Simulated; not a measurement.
**Sr2Mo: a trial structure relaxed**

Where does Sr2Mo go from the start given, Hg2Rh type (P4/mmm, No. 123)?

Computed with an electronic-structure code (DFT PBE, scalar-relativistic, plane waves, PAW, unless a step's input says otherwise).

## (1) Starting point

It takes space group P4/mmm (No. 123, tetragonal). Conventional cell: a = 4.921 Å, b = 4.921 Å, c = 3.242 Å, α = 90.00°, β = 90.00°, γ = 90.00°. Sr (site symmetry mmm) has 4 Mo at 2.95 Å and 2 Sr at 3.24 Å as nearest neighbours. Around Mo (site symmetry 4/mmm) lie 8 Sr at 2.95 Å and 2 Mo at 3.24 Å.

Coordinates:

```
CELL_PARAMETERS angstrom
4.92112 0.00000 0.00000
0.00000 4.92112 0.00000
0.00000 0.00000 3.24182
ATOMIC_POSITIONS crystal
Sr 0.00000 0.50000 0.50000
Sr 0.50000 0.00000 0.50000
Mo 0.00000 0.00000 0.00000
```

## (2) A first look at the start

input.yaml reads:

```yaml
crystal:
  lattice:
    - [4.9211171281, 0.0, 0.0]
    - [0.0, 4.9211171281, 0.0]
    - [0.0, 0.0, 3.2418169962]
  atoms:
    - { symbol: Sr, position: [0.0, 0.5, 0.5] }
    - { symbol: Sr, position: [0.5, 0.0, 0.5] }
    - { symbol: Mo, position: [0.0, 0.0, 0.0] }
basis:
  ecutwfc: 420
kpoints:
  mp_grid: { grid: [4, 4, 6] }
hamiltonian:
  xc: pbe
scf:
  occupations: { method: gaussian, width: 0.1 }
  lower_state_search: "off"
output:
  forces: true
  stress: true
  eigenvalues: true
```

On the command line:

```sh
> dft run input.yaml --threads 1 --pin off --max-ram 2560MiB --backend cpu --events-out ev --progress --plain --runs-dir out
```

What it wrote, cut to the lines that bear on the results:

```text
Warning: RAYON_NUM_THREADS=1 ignored (pool sized by the plan → 1); use --threads N
[...]
Pseudopotentials: kind: paw
Pseudopotential: Sr, paw, valence charge 10, recommended cutoff 420 eV (normal), Sr.paw
Pseudopotential: Mo, paw, valence charge 14, recommended cutoff 420 eV (normal), Mo.paw
Functional definition: PBE
[...]
Crystal: 3 atoms, lattice volume = 78.508 Å³
Basis set: ecut = 420 eV, 1567 PW (Γ), exchange–correlation on 72×72×48 points (8 copies of the dense FFT grid, shifted against one another)
Bands: 21, of which v1, the nominal top of the filled ones, is band 17 counted from 1 (16 counted from 0)
Symmetry: 16 space group operations
Space group: P4/mmm (ITA 123), of the structure as read, at distance tolerance 4.3e-5 Å
k-points: 24 of 96
[...]
SCF iter   1: F=—  HF=-12039.822233 eV  |F-HF|=—  |Δ(HF+E_count)|=         —  Δρ=6.69e-3  dr2=3.03e-2  ethr=1.77e-3  ⟨swp⟩=6.2  Hψ=2675  notcnv=0
[...]
SCF iter   8: F=-12039.822542 eV  HF=-12039.822542 eV  |F-HF|=3.40e-9  |Δ(HF+E_count)|=   6.84e-9  Δρ=2.47e-6  dr2=9.73e-9  ethr=2.94e-10  ⟨swp⟩=5.3  Hψ=2149  notcnv=0
[...]
SCF converged after 8 iterations
Free energy (F): -12039.822542 eV
[...]
E sigma→0 (E₀):  -12039.810462 eV
Entropy (-TS):   -0.024160 eV (-8.053 meV/atom)
Fermi energy:    11.562047 eV
[...]
--- Forces (eV/Å), atoms counted from 1 ---
  atom   1  Sr     0.00000000    -0.00000000     0.00000000
  atom   2  Sr    -0.00000000    -0.00000000     0.00000000
  atom   3  Mo     0.00000000     0.00000000     0.00000000
[...]
--- Stress (GPa, compression-positive) ---
       15.891718       0.000000       0.000000
        0.000000      15.891718       0.000000
        0.000000       0.000000       8.084015
  P = ⅓ Tr σ = 13.2892 GPa (132.892 kbar)
--- Band table (eV; the first three rows and the last of 24) ---
  k-point 0: bands = ["-48.3434", "-23.3856", "-23.2524", "-22.5116", "-22.5116", "-22.5087", "-5.8196", "-5.8196", "-5.1635", "-5.1635", "-4.9163", "-4.7983", "7.3550", "8.6965", "9.8224", "10.1078", "11.4540", "11.5881", "11.5881", "15.1858", "15.2111"]
[...]
```

Run time: 2.4 s. Hardware: 1 thread of Arm Neoverse V2, shared host; peak memory 0.33 GiB.

Read-out: pressure 13.3 GPa, largest force 0.00 eV/Å, gap on this mesh none (metal). With stress or forces this large, a rough relaxation on a coarse mesh goes ahead of the careful one.

## (3) Rough relaxation on the coarse mesh

Changes to input.yaml since step 2:

```diff
@@ -22 +22,6 @@
   eigenvalues: true
+relax:
+  adjacent_minimum: "off"
+  f_tol: 0.04
+  max_steps: 70
+  cell: { stress_tol: 0.4 }
```

On the command line:

```sh
> dft run input.yaml --threads 1 --pin off --max-ram 2560MiB --backend cpu --events-out ev --progress --plain --runs-dir out
```

What it wrote:

```text
Warning: RAYON_NUM_THREADS=1 ignored (pool sized by the plan → 1); use --threads N
Engine: dft, aarch64-unknown-linux-gnu
[... 4 set-up lines as earlier in the session ...]
  parameter kappa = 0.804
  parameter beta = 0.06672455060314922
  exchange = pbe_x(kappa = kappa, mu = beta*pi^2/3)
  correlation = pbe_c(beta = beta)
Crystal: 3 atoms, lattice volume = 78.508 Å³
Basis set: ecut = 420 eV, 1567 PW (Γ), exchange–correlation on 72×72×48 points (8 copies of the dense FFT grid, shifted against one another)
Bands: 21, of which v1, the nominal top of the filled ones, is band 17 counted from 1 (16 counted from 0)
[... 2 set-up lines as earlier in the session ...]
k-points: 24 of 96
Non-local potential: Sr, projectors of the file, l = 0: 3, l = 1: 2, l = 2: 2
Non-local potential: Mo, projectors of the file, l = 0: 3, l = 1: 2, l = 2: 2, l = 3: 1
PAW form: soft (Blöchl's): semilocal exchange-correlation on the pseudo side does not see the compensation charge
PAW one-centre angular grid: Sr, 110 points (default); XC on 64 Gauss nodes
PAW one-centre angular grid: Mo, 590 points (default); XC on 64 Gauss nodes
Initial density: superposition of atomic densities (neutral atoms: chi_scale 0, normalization atom), corrected by the library's trained network
Initial wavefunctions: pseudopotential atomic-orbital guess
Functional: x = pbe(κ = 0.804, μ = 0.2195149727645171), c = pbe(β = 0.06672455060314922)
SCF iter   1: F=—  HF=-12039.822233 eV  |F-HF|=—  |Δ(HF+E_count)|=         —  Δρ=6.69e-3  dr2=3.03e-2  ethr=1.77e-3  ⟨swp⟩=6.2  Hψ=2675  notcnv=0
preconditioner: auto → Kerker (q_TF=auto, 2.373 Å⁻¹)  [metal: Δε(μ)=0.023 eV  Ē_g=11.174 eV  σ=0.100 eV  W_gap=0.13  n_scr=18 (ndim 8)  ℏωp=19.7 eV  f_vac=0.000  D(μ)=4.99/eV (n_scr^D=46)]
SCF iter   2: F=—  HF=-12039.822691 eV  |F-HF|=—  |Δ(HF+E_count)|=   4.58e-4  Δρ=3.95e-3  dr2=1.36e-2  ethr=8.90e-5  ⟨swp⟩=1.1  Hψ=706  notcnv=0
SCF iter   3: F=—  HF=-12039.822421 eV  |F-HF|=—  |Δ(HF+E_count)|=   2.70e-4  Δρ=6.63e-4  dr2=4.33e-4  ethr=4.00e-5  ⟨swp⟩=1.5  Hψ=517  notcnv=0
SCF iter   4: F=—  HF=-12039.822506 eV  |F-HF|=—  |Δ(HF+E_count)|=   8.56e-5  Δρ=3.13e-4  dr2=1.21e-4  ethr=1.27e-6  ⟨swp⟩=2.1  Hψ=616  notcnv=0
SCF iter   5: F=—  HF=-12039.822541 eV  |F-HF|=—  |Δ(HF+E_count)|=   3.43e-5  Δρ=1.00e-4  dr2=1.37e-5  ethr=3.55e-7  ⟨swp⟩=1.7  Hψ=548  notcnv=0
SCF iter   6: F=—  HF=-12039.822542 eV  |F-HF|=—  |Δ(HF+E_count)|=   1.08e-6  Δρ=2.96e-5  dr2=1.03e-6  ethr=4.04e-8  ⟨swp⟩=2.3  Hψ=672  notcnv=0
SCF iter   7: F=—  HF=-12039.822542 eV  |F-HF|=—  |Δ(HF+E_count)|=   2.84e-7  Δρ=8.92e-6  dr2=1.10e-7  ethr=3.04e-9  ⟨swp⟩=2.5  Hψ=841  notcnv=0
SCF iter   8: F=-12039.822542 eV  HF=-12039.822542 eV  |F-HF|=3.40e-9  |Δ(HF+E_count)|=   6.84e-9  Δρ=2.47e-6  dr2=9.73e-9  ethr=2.94e-10  ⟨swp⟩=5.3  Hψ=2149  notcnv=0
SCF 1 converged in 8 iterations: F = -12039.822542 eV  dr2 = 9.73e-9
relax step   1: F+E_penalty+E_count = -12039.82254207 eV  Δ(F+E_penalty+E_count) = +0.000e0 eV  max|allowed force component| = 9.203e-30 eV/Å  Δτ_max = 0.0000 Å  P = +13.289 GPa  Ω = 78.508 Å³  (8 SCF iters, dr2 threshold 1.00e-7 eV, accepted)
Crystal: 3 atoms, lattice volume = 88.036 Å³
Basis set: ecut = 420 eV, 1723 PW (Γ), exchange–correlation on 72×72×48 points (8 copies of the dense FFT grid, shifted against one another)
Initial density: handed on by an earlier stage of this run
Initial wavefunctions: those handed on with the density
iter 1 solved again at ethr=2.02e-4 eV; its pass at ethr=3.10e-3 eV (dr2=6.88e-2 eV) is discarded
SCF iter   1: F=—  HF=-12040.492013 eV  |F-HF|=—  |Δ(HF+E_count)|=         —  Δρ=8.33e-3  dr2=6.86e-2  ethr=2.02e-4  ⟨swp⟩=1.0  Hψ=3239  notcnv=0
preconditioner: auto → Kerker (q_TF=auto, 2.328 Å⁻¹)  [metal: Δε(μ)=0.036 eV  Ē_g=10.984 eV  σ=0.100 eV  W_gap=0.20  n_scr=18 (ndim 8)  ℏωp=18.6 eV  f_vac=0.000  D(μ)=5.88/eV (n_scr^D=66)]
SCF iter   2: F=—  HF=-12040.483139 eV  |F-HF|=—  |Δ(HF+E_count)|=   8.87e-3  Δρ=3.70e-3  dr2=1.29e-2  ethr=2.02e-4  ⟨swp⟩=1.8  Hψ=524  notcnv=0
SCF iter   3: F=—  HF=-12040.481121 eV  |F-HF|=—  |Δ(HF+E_count)|=   2.02e-3  Δρ=1.04e-3  dr2=2.35e-3  ethr=3.81e-5  ⟨swp⟩=2.1  Hψ=585  notcnv=0
SCF iter   4: F=—  HF=-12040.480814 eV  |F-HF|=—  |Δ(HF+E_count)|=   3.07e-4  Δρ=3.19e-4  dr2=3.23e-4  ethr=6.92e-6  ⟨swp⟩=2.2  Hψ=638  notcnv=0
SCF iter   5: F=—  HF=-12040.480774 eV  |F-HF|=—  |Δ(HF+E_count)|=   3.99e-5  Δρ=9.98e-5  dr2=1.23e-5  ethr=9.50e-7  ⟨swp⟩=2.6  Hψ=722  notcnv=0
SCF iter   6: F=—  HF=-12040.480758 eV  |F-HF|=—  |Δ(HF+E_count)|=   1.58e-5  Δρ=3.91e-5  dr2=2.18e-6  ethr=3.60e-8  ⟨swp⟩=2.2  Hψ=616  notcnv=0
SCF iter   7: F=-12040.480758 eV  HF=-12040.480758 eV  |F-HF|=2.74e-9  |Δ(HF+E_count)|=   1.07e-7  Δρ=1.07e-5  dr2=9.92e-8  ethr=8.82e-10  ⟨swp⟩=4.5  Hψ=2329  notcnv=0
SCF 2 converged in 7 iterations: F = -12040.480758 eV  dr2 = 9.92e-8
relax step   2: F+E_penalty+E_count = -12040.48075831 eV  Δ(F+E_penalty+E_count) = -6.582e-1 eV  max|allowed force component| = 1.124e-29 eV/Å  Δτ_max = 0.0000 Å  P = +7.001 GPa  Ω = 88.036 Å³  energy of the carried Pulay correction = -5.880e-4 eV  (7 SCF iters, dr2 threshold 3.00e-7 eV, accepted)
Crystal: 3 atoms, lattice volume = 96.614 Å³
Basis set: ecut = 420 eV, 1863 PW (Γ), exchange–correlation on 72×72×48 points (8 copies of the dense FFT grid, shifted against one another)
iter 1 solved again at ethr=2.56e-4 eV; its pass at ethr=3.10e-3 eV (dr2=8.71e-2 eV) is discarded
SCF iter   1: F=—  HF=-12040.851503 eV  |F-HF|=—  |Δ(HF+E_count)|=         —  Δρ=8.46e-3  dr2=8.77e-2  ethr=2.56e-4  ⟨swp⟩=1.0  Hψ=3254  notcnv=0
preconditioner: auto → Kerker (q_TF=auto, 2.292 Å⁻¹)  [metal: Δε(μ)=0.017 eV  Ē_g=2.203 eV  σ=0.100 eV  W_gap=0.09  n_scr=18 (ndim 8)  ℏωp=11.9 eV  f_vac=0.001  D(μ)=7.72/eV (n_scr^D=88)]
SCF iter   2: F=—  HF=-12040.842764 eV  |F-HF|=—  |Δ(HF+E_count)|=   8.74e-3  Δρ=3.32e-3  dr2=1.22e-2  ethr=2.56e-4  ⟨swp⟩=1.7  Hψ=522  notcnv=0
SCF iter   3: F=—  HF=-12040.841797 eV  |F-HF|=—  |Δ(HF+E_count)|=   9.67e-4  Δρ=1.14e-3  dr2=2.96e-3  ethr=3.60e-5  ⟨swp⟩=1.7  Hψ=524  notcnv=0
SCF iter   4: F=—  HF=-12040.841606 eV  |F-HF|=—  |Δ(HF+E_count)|=   1.91e-4  Δρ=3.84e-4  dr2=4.13e-4  ethr=8.71e-6  ⟨swp⟩=2.1  Hψ=595  notcnv=0
SCF iter   5: F=—  HF=-12040.841575 eV  |F-HF|=—  |Δ(HF+E_count)|=   3.13e-5  Δρ=1.10e-4  dr2=1.97e-5  ethr=1.22e-6  ⟨swp⟩=2.1  Hψ=570  notcnv=0
SCF iter   6: F=—  HF=-12040.841625 eV  |F-HF|=—  |Δ(HF+E_count)|=   5.00e-5  Δρ=3.60e-5  dr2=1.38e-6  ethr=5.80e-8  ⟨swp⟩=2.3  Hψ=717  notcnv=0
SCF iter   7: F=-12040.841625 eV  HF=-12040.841625 eV  |F-HF|=2.02e-8  |Δ(HF+E_count)|=   3.94e-7  Δρ=9.46e-6  dr2=1.21e-7  ethr=8.82e-10  ⟨swp⟩=6.8  Hψ=2345  notcnv=0
SCF 3 converged in 7 iterations: F = -12040.841625 eV  dr2 = 1.21e-7
relax step   3: F+E_penalty+E_count = -12040.84162493 eV  Δ(F+E_penalty+E_count) = -3.609e-1 eV  max|allowed force component| = 6.311e-30 eV/Å  Δτ_max = 0.0000 Å  P = +3.235 GPa  Ω = 96.614 Å³  energy of the carried Pulay correction = -1.049e-3 eV  (7 SCF iters, dr2 threshold 3.00e-7 eV, accepted)
Crystal: 3 atoms, lattice volume = 103.989 Å³
Basis set: ecut = 420 eV, 2063 PW (Γ), exchange–correlation on 72×72×48 points (8 copies of the dense FFT grid, shifted against one another)
iter 1 solved again at ethr=2.36e-4 eV; its pass at ethr=3.10e-3 eV (dr2=8.02e-2 eV) is discarded
SCF iter   1: F=—  HF=-12041.001114 eV  |F-HF|=—  |Δ(HF+E_count)|=         —  Δρ=6.62e-3  dr2=8.10e-2  ethr=2.36e-4  ⟨swp⟩=1.0  Hψ=3251  notcnv=0
preconditioner: auto → Kerker (q_TF=auto, 2.265 Å⁻¹)  [metal: Δε(μ)=0.008 eV  Ē_g=2.137 eV  σ=0.100 eV  W_gap=0.05  n_scr=22 (ndim 8)  ℏωp=11.5 eV  f_vac=0.007  D(μ)=7.27/eV (n_scr^D=78)]
SCF iter   2: F=—  HF=-12040.993223 eV  |F-HF|=—  |Δ(HF+E_count)|=   7.89e-3  Δρ=2.32e-3  dr2=9.28e-3  ethr=2.36e-4  ⟨swp⟩=1.8  Hψ=529  notcnv=0
SCF iter   3: F=—  HF=-12040.992748 eV  |F-HF|=—  |Δ(HF+E_count)|=   4.74e-4  Δρ=1.01e-3  dr2=2.74e-3  ethr=2.73e-5  ⟨swp⟩=1.8  Hψ=533  notcnv=0
SCF iter   4: F=—  HF=-12040.992709 eV  |F-HF|=—  |Δ(HF+E_count)|=   3.91e-5  Δρ=3.39e-4  dr2=4.56e-4  ethr=8.05e-6  ⟨swp⟩=2.0  Hψ=602  notcnv=0
SCF iter   5: F=—  HF=-12040.992684 eV  |F-HF|=—  |Δ(HF+E_count)|=   2.54e-5  Δρ=9.20e-5  dr2=1.31e-5  ethr=1.34e-6  ⟨swp⟩=2.0  Hψ=549  notcnv=0
SCF iter   6: F=—  HF=-12040.992767 eV  |F-HF|=—  |Δ(HF+E_count)|=   8.30e-5  Δρ=2.75e-5  dr2=1.43e-6  ethr=3.85e-8  ⟨swp⟩=2.0  Hψ=634  notcnv=0
SCF iter   7: F=-12040.992767 eV  HF=-12040.992767 eV  |F-HF|=1.39e-8  |Δ(HF+E_count)|=   2.19e-7  Δρ=9.15e-6  dr2=9.98e-8  ethr=8.82e-10  ⟨swp⟩=7.0  Hψ=2322  notcnv=0
SCF 4 converged in 7 iterations: F = -12040.992767 eV  dr2 = 9.98e-8
relax step   4: F+E_penalty+E_count = -12040.99276695 eV  Δ(F+E_penalty+E_count) = -1.511e-1 eV  max|allowed force component| = 2.169e-30 eV/Å  Δτ_max = 0.0000 Å  P = +0.581 GPa  Ω = 103.989 Å³  energy of the carried Pulay correction = -1.397e-3 eV  (7 SCF iters, dr2 threshold 3.00e-7 eV, accepted)
Crystal: 3 atoms, lattice volume = 105.782 Å³
Basis set: ecut = 420 eV, 2079 PW (Γ), exchange–correlation on 72×72×48 points (8 copies of the dense FFT grid, shifted against one another)
iter 1 solved again at ethr=1.10e-5 eV; its pass at ethr=3.10e-3 eV (dr2=3.74e-3 eV) is discarded
SCF iter   1: F=—  HF=-12041.002488 eV  |F-HF|=—  |Δ(HF+E_count)|=         —  Δρ=1.68e-3  dr2=4.24e-3  ethr=1.10e-5  ⟨swp⟩=2.0  Hψ=3197  notcnv=0
preconditioner: auto → Kerker (q_TF=auto, 2.258 Å⁻¹)  [metal: Δε(μ)=0.028 eV  Ē_g=2.124 eV  σ=0.100 eV  W_gap=0.16  n_scr=22 (ndim 8)  ℏωp=11.4 eV  f_vac=0.000  D(μ)=6.67/eV (n_scr^D=70)]
SCF iter   2: F=—  HF=-12041.001905 eV  |F-HF|=—  |Δ(HF+E_count)|=   5.83e-4  Δρ=6.56e-4  dr2=7.87e-4  ethr=1.10e-5  ⟨swp⟩=1.9  Hψ=533  notcnv=0
SCF iter   3: F=—  HF=-12041.001867 eV  |F-HF|=—  |Δ(HF+E_count)|=   3.86e-5  Δρ=2.88e-4  dr2=2.37e-4  ethr=2.32e-6  ⟨swp⟩=1.2  Hψ=510  notcnv=0
SCF iter   4: F=—  HF=-12041.001917 eV  |F-HF|=—  |Δ(HF+E_count)|=   5.04e-5  Δρ=9.15e-5  dr2=3.44e-5  ethr=6.98e-7  ⟨swp⟩=2.0  Hψ=586  notcnv=0
SCF iter   5: F=—  HF=-12041.001915 eV  |F-HF|=—  |Δ(HF+E_count)|=   2.01e-6  Δρ=2.75e-5  dr2=1.27e-6  ethr=1.01e-7  ⟨swp⟩=2.0  Hψ=560  notcnv=0
SCF iter   6: F=-12041.001915 eV  HF=-12041.001915 eV  |F-HF|=1.50e-8  |Δ(HF+E_count)|=   1.36e-7  Δρ=1.08e-5  dr2=1.67e-7  ethr=8.82e-10  ⟨swp⟩=6.7  Hψ=2304  notcnv=0
SCF 5 converged in 6 iterations: F = -12041.001915 eV  dr2 = 1.67e-7
relax step   5: F+E_penalty+E_count = -12041.00191546 eV  Δ(F+E_penalty+E_count) = -9.149e-3 eV  max|allowed force component| = 2.399e-30 eV/Å  Δτ_max = 0.0000 Å  P = -0.031 GPa  Ω = 105.782 Å³  energy of the carried Pulay correction = -1.472e-3 eV  (6 SCF iters, dr2 threshold 3.00e-7 eV, accepted)
Basis set: ecut = 420 eV, 2079 PW (Γ), exchange–correlation on 80×80×48 points (8 copies of the dense FFT grid, shifted against one another)
Initial wavefunctions: pseudopotential atomic-orbital guess (no wavefunctions were taken with the density)
iter 1 solved again at ethr=2.14e-6 eV; its pass at ethr=3.10e-3 eV (dr2=7.26e-4 eV) is discarded
SCF iter   1: F=—  HF=-12041.014934 eV  |F-HF|=—  |Δ(HF+E_count)|=         —  Δρ=6.58e-4  dr2=1.34e-4  ethr=2.14e-6  ⟨swp⟩=3.0  Hψ=4088  notcnv=0
preconditioner: auto → Kerker (q_TF=auto, 2.258 Å⁻¹)  [metal: Δε(μ)=0.018 eV  Ē_g=2.126 eV  σ=0.100 eV  W_gap=0.10  n_scr=22 (ndim 8)  ℏωp=11.4 eV  f_vac=0.000  D(μ)=6.81/eV (n_scr^D=70)]
SCF iter   2: F=—  HF=-12041.015599 eV  |F-HF|=—  |Δ(HF+E_count)|=   6.66e-4  Δρ=3.23e-4  dr2=1.43e-5  ethr=3.93e-7  ⟨swp⟩=2.1  Hψ=627  notcnv=0
SCF iter   3: F=—  HF=-12041.015819 eV  |F-HF|=—  |Δ(HF+E_count)|=   2.19e-4  Δρ=7.85e-5  dr2=1.06e-6  ethr=4.19e-8  ⟨swp⟩=2.0  Hψ=912  notcnv=0
SCF iter   4: F=—  HF=-12041.015828 eV  |F-HF|=—  |Δ(HF+E_count)|=   9.42e-6  Δρ=7.24e-6  dr2=4.02e-8  ethr=3.11e-9  ⟨swp⟩=2.0  Hψ=914  notcnv=0
SCF iter   5: F=—  HF=-12041.015828 eV  |F-HF|=—  |Δ(HF+E_count)|=   4.57e-9  Δρ=2.48e-6  dr2=1.09e-8  ethr=1.18e-10  ⟨swp⟩=2.5  Hψ=832  notcnv=0
SCF iter   6: F=—  HF=-12041.015828 eV  |F-HF|=—  |Δ(HF+E_count)|=   1.33e-9  Δρ=9.18e-7  dr2=2.48e-9  ethr=3.20e-11  ⟨swp⟩=1.6  Hψ=553  notcnv=0
SCF iter   7: F=-12041.015828 eV  HF=-12041.015828 eV  |F-HF|=3.57e-10  |Δ(HF+E_count)|=  1.86e-10  Δρ=6.43e-7  dr2=7.29e-10  ethr=5.65e-12  ⟨swp⟩=5.1  Hψ=1798  notcnv=0
SCF 6 converged in 7 iterations: F = -12041.015828 eV  dr2 = 7.29e-10
relax step   6: F+E_penalty+E_count = -12041.01582803 eV  Δ(F+E_penalty+E_count) = -1.391e-2 eV  max|allowed force component| = 2.235e-30 eV/Å  Δτ_max = 0.0000 Å  P = +0.208 GPa  Ω = 105.782 Å³  stress off target by 3.23e-1 GPa  SCF on the basis re-selected at this cell (its energy is not comparable with the rows above)  (7 SCF iters)
basis re-selected at this cell: Δ(F+E_penalty+E_count) = -1.391e-2 eV, ΔP = +0.238 GPa vs the last step (what re-selecting the basis moved, of the pressure what is left beyond the Pulay correction that the steps carried, after the strain that the cell walked since its last selection, with what the two solves' SCF thresholds leave and, on support functions, any second-order correction that the steps lacked; it is no measure of the basis error at this ecutwfc). The dense FFT grid was sized anew with the basis: this SCF ran on 40×40×24 points, the steps before it on 36×36×24, so part of this shift can come from that change (see relax.cell in the input reference). This SCF's stress stands 3.23e-1 GPa from its target on what of the cell is left free (relax.cell.stress_tol is 4.00e-1 GPa) and its largest allowed force component is 2.24e-30 eV/Å (relax.f_tol is 4.00e-2 eV/Å): within both
SCF converged after 7 iterations
Free energy (F): -12041.015828 eV
Harris-Foulkes:  -12041.015828 eV  (|F-HF|=3.57e-10)
Internal energy: -12040.981853 eV  (E = F + TS)
E sigma→0 (E₀):  -12040.998840 eV
Entropy (-TS):   -0.033975 eV (-11.325 meV/atom)
Fermi energy:    8.059261 eV
--- Per-component energies (eV) ---
  E_band       = -415.172925
  E_kinetic    = 928.950605
  E_local      = -3145.562193  (includes V_loc(G=0)·N_el)
  E_nonlocal   = 551.321047
  E_hartree    = 1012.163101
  E_xc         = -526.327416
  E_vxc        = -548.052921  (∫ρ·V_xc dr)
  E_paw        = -8591.433554  (= ΣΔE_a)
  E_vpaw       = -226.157061  (= ΣTr[D̂ρ^β])
  E_aug_tail   = 0.000035  (compensation charges beyond the density's cutoff)
  E_ewald      = -2270.093479
  E_smearing   = -0.033975  (= −TS)
  E_closure    = 0.000000  (closes the sum)
  Σ components = -12041.015828   (vs F -12041.015828, Δ=0.00e0)
--- Forces (eV/Å), atoms counted from 1 ---
  atom   1  Sr     0.00000000    -0.00000000     0.00000000
  atom   2  Sr     0.00000000    -0.00000000     0.00000000
  atom   3  Mo    -0.00000000     0.00000000     0.00000000
  max |Σ_I F_I| component: 3.35e-30 eV/Å
--- Stress (GPa, compression-positive) ---
        0.323017      -0.000000       0.000000
       -0.000000       0.323017       0.000000
        0.000000       0.000000      -0.022614
  P = ⅓ Tr σ = 0.2078 GPa (2.078 kbar)
--- Band table (eV; the first three rows and the last of 24) ---
  k-point 0: bands = ["-52.2360", "-27.4073", "-27.3859", "-26.3876", "-26.2466", "-26.2466", "-9.5388", "-9.5388", "-9.3047", "-9.3047", "-8.9641", "-8.9414", "4.0252", "6.0891", "6.8336", "6.8935", "8.1427", "8.8546", "8.8546", "9.7703", "9.7703"]
  k-point 1: bands = ["-52.2326", "-27.3757", "-27.3526", "-26.4318", "-26.2416", "-26.2416", "-9.4986", "-9.4986", "-9.2976", "-9.2697", "-9.2697", "-9.2643", "4.5988", "6.6551", "7.1522", "7.2789", "8.3401", "8.3401", "8.4427", "9.4933", "9.4933"]
  k-point 2: bands = ["-52.2257", "-27.3127", "-27.2849", "-26.5180", "-26.2315", "-26.2315", "-9.9083", "-9.8586", "-9.4166", "-9.4166", "-9.1985", "-9.1985", "6.0353", "7.6109", "7.6109", "7.8192", "7.8369", "7.9847", "8.7387", "8.7387", "9.1308"]
  k-point 23: bands = ["-52.2222", "-27.2604", "-27.2604", "-26.5730", "-26.2268", "-26.2268", "-10.1496", "-10.1496", "-9.4324", "-9.2831", "-9.2459", "-9.0868", "6.2989", "6.3590", "6.3590", "6.9681", "7.2199", "10.0262", "10.1650", "11.2127", "11.2427"]
--- Relaxed structure (5 steps of the walk, 5 accepted, 1 SCFs on fresh bases) ---
  F+E_penalty+E_count = -12041.01582803 eV   max|allowed force component| = 2.235e-30 eV/Å   (the final SCF, on the basis selected at the relaxed cell)
  cell:  # Å, volume = 105.7819 Å³
    - [5.715571713752171, -4.426857581359241e-34, 0.0]
    - [-3.984171823223317e-33, 5.715571713752169, 0.0]
    - [0.0, 0.0, 3.2381129771971704]
  atoms:
    - { symbol: Sr, position: [3.057502452971603e-37, 0.5, 0.5] }
    - { symbol: Sr, position: [0.5, 5.095837421619339e-38, 0.5] }
    - { symbol: Mo, position: [-3.3632526982685316e-36, -7.89854800350943e-37, 0.0] }
```

It took 16 s on 1 thread of Arm Neoverse V2, shared host; peak memory 0.37 GiB.

The steps of the relaxation:

```
step  E - E(step 1) (eV/cell)  largest force component (eV/Å)  pressure (GPa)  volume (Å³)
   1                   0.0000                          0.0000           13.29        78.51
   2                  -0.6582                          0.0000            7.00        88.04
   3                  -1.0191                          0.0000            3.23        96.61
   4                  -1.1702                          0.0000            0.58       103.99
   5                  -1.1794                          0.0000           -0.03       105.78
   6                  -1.1933                          0.0000            0.21       105.78
```

Step 1 is the start. Step 6 repeats the geometry before it on a plane-wave basis chosen anew for that cell, so its energy need not be comparable with the rows above.

|  | before | after | change |
| --- | --- | --- | --- |
| a (Å) | 4.921 | 5.716 | +16.1 % |
| b (Å) | 4.921 | 5.716 | +16.1 % |
| c (Å) | 3.242 | 3.238 | -0.1 % |
| volume (Å³/atom) | 26.17 | 35.26 | +34.7 % |
| shortest distance (Å) | 2.946 | 3.238 | +9.9 % |
| space group (0.01 Å) | P4/mmm | P4/mmm | same |

The run keeps the 16 symmetry operations of the start, so it could not have lowered the symmetry.

(Continued in part 2 of 2.)
